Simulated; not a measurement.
Born–Oppenheimer molecular dynamics of a periodic cell of 27 atoms, Li3Sc4Si4O16 (host LiScSiO4, host structure Pnma, one Li atom removed), cell charge -1. It goes on from the last frame of an earlier run, with new velocities.

These are results of DFT PBEsol, scalar-relativistic, plane waves, PAW, not measurements. Settings: accuracy low, cutoff 420 eV, k mesh 1x2x2, fermi-dirac smearing 0.05 eV, no spin polarisation.

| Item | Value |
| --- | --- |
| ensemble | NVE (velocity Verlet) |
| time step | 1.5 fs |
| steps asked | 130 |
| starting velocities drawn for | 650 K |
| seed | 405164 |

First frame:

```xyz
27
Lattice="10.3072 0.0000 0.0000 0.0000 5.9006 0.0000 0.0000 0.0000 4.7611" Properties=species:S:1:pos:R:3
Li -0.149 2.871 -0.129
Li 5.095 0.086 2.452
Li 5.175 2.973 2.382
Sc 2.674 4.393 0.068
Sc 7.599 1.431 4.730
Sc 2.367 1.476 2.515
Sc 8.005 4.348 2.261
Si 0.861 4.596 2.758
Si 9.367 1.474 2.018
Si 4.264 1.450 0.376
Si 6.092 4.514 4.335
O 1.048 4.580 1.183
O 9.162 1.517 3.611
O 4.129 1.352 3.538
O 6.216 4.510 1.155
O 4.597 4.405 3.756
O 5.803 1.534 1.109
O 0.637 1.386 1.487
O 9.653 4.508 3.339
O 1.856 5.696 3.461
O 8.532 2.691 1.254
O 3.529 0.161 1.147
O 6.786 3.088 3.627
O 8.459 0.132 1.348
O 1.736 3.244 3.393
O 6.897 5.714 3.566
O 3.469 2.696 1.050
```

(1) What does the run give?

(2) What happens to the structure?

(3) How do temperature and energy run in time?

Results:

(1) All steps were run.

```
steps done                                               : 130
time covered                                             : 195 fs
mean temperature over the second half                    : 571 K
spread of the potential energy over the second half      : 12.0 meV per atom
mean potential energy of the second half above the start : 10.0 meV per atom
```

The conserved energy stayed within 0.43 meV per atom of its start (net change 0.18 meV per atom), so the integration is sound. A run of 0.2 ps of so small a system gives no equilibrium averages. Limits of this set-up: coarse k mesh, low accuracy level, charged cell in a uniform background, uncorrected.

(2) Mean squared displacements from the first frame to the last, about the centre of mass: Li 0.10 Å², Sc 0.01 Å², Si 0.02 Å², O 0.03 Å². This is one draw of velocities; another would differ in detail.

(3) 
| time (fs) | T (K) | potential energy less start (eV) | conserved less start (meV/atom) |
| --- | --- | --- | --- |
| 0.0 | 650 | 0.000 | 0.00 |
| 9.0 | 556 | 0.321 | 0.21 |
| 18.0 | 509 | 0.478 | 0.12 |
| 27.0 | 573 | 0.262 | 0.12 |
| 36.0 | 627 | 0.082 | 0.13 |
| 45.0 | 566 | 0.286 | 0.12 |
| 54.0 | 555 | 0.324 | 0.18 |
| 63.0 | 534 | 0.396 | 0.22 |
| 72.0 | 548 | 0.346 | 0.06 |
| 81.0 | 567 | 0.277 | -0.01 |
| 90.0 | 524 | 0.429 | 0.26 |
| 99.0 | 553 | 0.326 | -0.03 |
| 108.0 | 513 | 0.462 | 0.04 |
| 117.0 | 625 | 0.085 | 0.11 |
| 126.0 | 695 | -0.151 | 0.04 |
| 135.0 | 595 | 0.189 | 0.09 |
| 144.0 | 412 | 0.807 | 0.31 |
| 153.0 | 635 | 0.050 | -0.01 |
| 162.0 | 546 | 0.352 | 0.12 |
| 171.0 | 545 | 0.353 | 0.02 |
| 180.0 | 463 | 0.636 | 0.31 |
| 189.0 | 758 | -0.368 | -0.16 |

The run took 14 min on 1 thread of Arm Neoverse V1 (shared host), peak memory 0.64 GiB.
